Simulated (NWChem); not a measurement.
System: tert-butylamine (C4H11N); SMILES CC(C)(C)N

```xyz
16

C      1.5136     0.0061     0.1933
C     -0.0162     0.0000    -0.0171
C     -0.6247    -1.2609     0.6177
C     -0.6346     1.2566     0.6165
N     -0.3908    -0.0022    -1.4446
H      1.7881     0.0079     1.2694
H      1.9694     0.9058    -0.2710
H      1.9766    -0.8904    -0.2701
H     -1.7203    -1.2803     0.4546
H     -0.4257    -1.2991     1.7075
H     -0.1953    -2.1786     0.1631
H     -1.7302     1.2672     0.4533
H     -0.2124     2.1772     0.1611
H     -0.4359     1.2974     1.7062
H      0.0354     0.8166    -1.9020
H      0.0418    -0.8181    -1.9012
```
Atoms are numbered in this order, from 1.

Results from NWChem. Pople sets run with spherical d functions. Coordinates come from a PBE-D3(BJ)/def2-SVP optimisation. B3LYP is NWChem's, with the RPA form of VWN correlation. Level: B3LYP/6-31G* with COSMO at NWChem's default radii, gas-phase geometry; rows give the dielectric constant.

| dielectric constant | electrostatic solvation energy (kcal/mol) | dipole in solution (D) |
|---|---|---|
| 1.5 | … | … |
| 3.9 | -3.3 | 1.62 |
| 4.8 | -3.6 | 1.65 |
| 37.5 | -4.5 | 1.76 |
| 78.4 | -4.6 | 1.77 |

**Question.** Fill in the missing entries.

**Answer.** 
- 1.5, electrostatic solvation energy (kcal/mol): -1.4
- 1.5, dipole in solution (D): 1.41
